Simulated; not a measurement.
# InP: the cost of one run

Method: DFT PBE+D3(BJ), scalar-relativistic, plane waves, PAW.

7 further runs of the same task are left out: 7 set aside as unsound or not needed.

### 1 The structure to begin with

Symmetry: P3m1, No. 156, trigonal system. The conventional cell has a = 4.203 Å, b = 4.203 Å, c = 28.000 Å, α = 90.00°, β = 90.00°, γ = 120.00°. Around In (site symmetry 3m) lie 3 P at 2.48 Å. Around P (site symmetry 3m) lie 3 In at 2.48 Å.

As a file:

```cif
data_structure
_symmetry_space_group_name_H-M 'P3m1'
_symmetry_Int_Tables_number 156
_cell_length_a 4.2028
_cell_length_b 4.2028
_cell_length_c 28.0000
_cell_angle_alpha 90.000
_cell_angle_beta 90.000
_cell_angle_gamma 120.000
_cell_volume 428.31
loop_
_atom_site_label
_atom_site_type_symbol
_atom_site_symmetry_multiplicity
_atom_site_Wyckoff_symbol
_atom_site_fract_x
_atom_site_fract_y
_atom_site_fract_z
_atom_site_occupancy
In1 In 1 b 0.33333 0.66667 0.50900 1
P1 P 1 c 0.66667 0.33333 0.49100 1
```

This sheet was relaxed beforehand with the same method; its gap on the mesh is 1.14 eV.

### 4 Setting up the map

Atoms count from 1 in the order of the input.

The upper layer of a bilayer is slid over the lower one; relaxed at each slide: nothing; the origin of the map has P4 above In1; the distance between the facing planes is held at 4.31 Å.

The axes are (1) slide of the upper layer along the first cell vector, from P4 above In1: 9 values from 0.000 to 0.889, periodic; (2) slide of the upper layer along the second cell vector, from P4 above In1: 9 values from 0.000 to 0.889, periodic.

Nothing else is relaxed. Points are written as (first, second).

The two vectors of the plane (Å): (4.203, 0.000, 0.000); (-2.101, 3.640, 0.000).

(The set-up runs are not shown.)

### 5 Grid point (2/9, 4/9) of the map's two axes

input.yaml

```yaml
crystal:
  lattice:
    - [4.2027848238, 0.0, 0.0]
    - [-2.1013924119, 3.6397184241, 0.0]
    - [0.0, 0.0, 18.5084755159]
  atoms:
    - { symbol: In, position: [0.3333333333, 0.6666666667, 0.2703754695] }
    - { symbol: P, position: [0.6666666667, 0.3333333333, 0.2431318558] }
    - { symbol: In, position: [0.8888888889, 0.7777777778, 0.5304853718] }
    - { symbol: P, position: [0.5555555556, 1.1111111111, 0.5032417581] }
basis:
  ecutwfc: 420
kpoints:
  mp_grid: { grid: [9, 9, 1] }
hamiltonian:
  xc: pbe
  pseudopotentials: { kind: paw, paw: { folder: soft_1 } }
  dispersion: d3bj
scf:
  occupations: { method: gaussian, width: 0.05 }
output:
  forces: true
  eigenvalues: true
efield:
  axis: 3
  dipole_correction: true
  ramp_width: 0.04
```

On the command line:

```
$ dft run input.yaml --threads 1 --pin off --max-ram 3072MiB --backend cpu --events-out ev --progress --plain --runs-dir out
```

What time and memory should one allow on 1 thread of Arm Neoverse V2, shared host?

About 17 s, with a peak of 0.45 GiB.
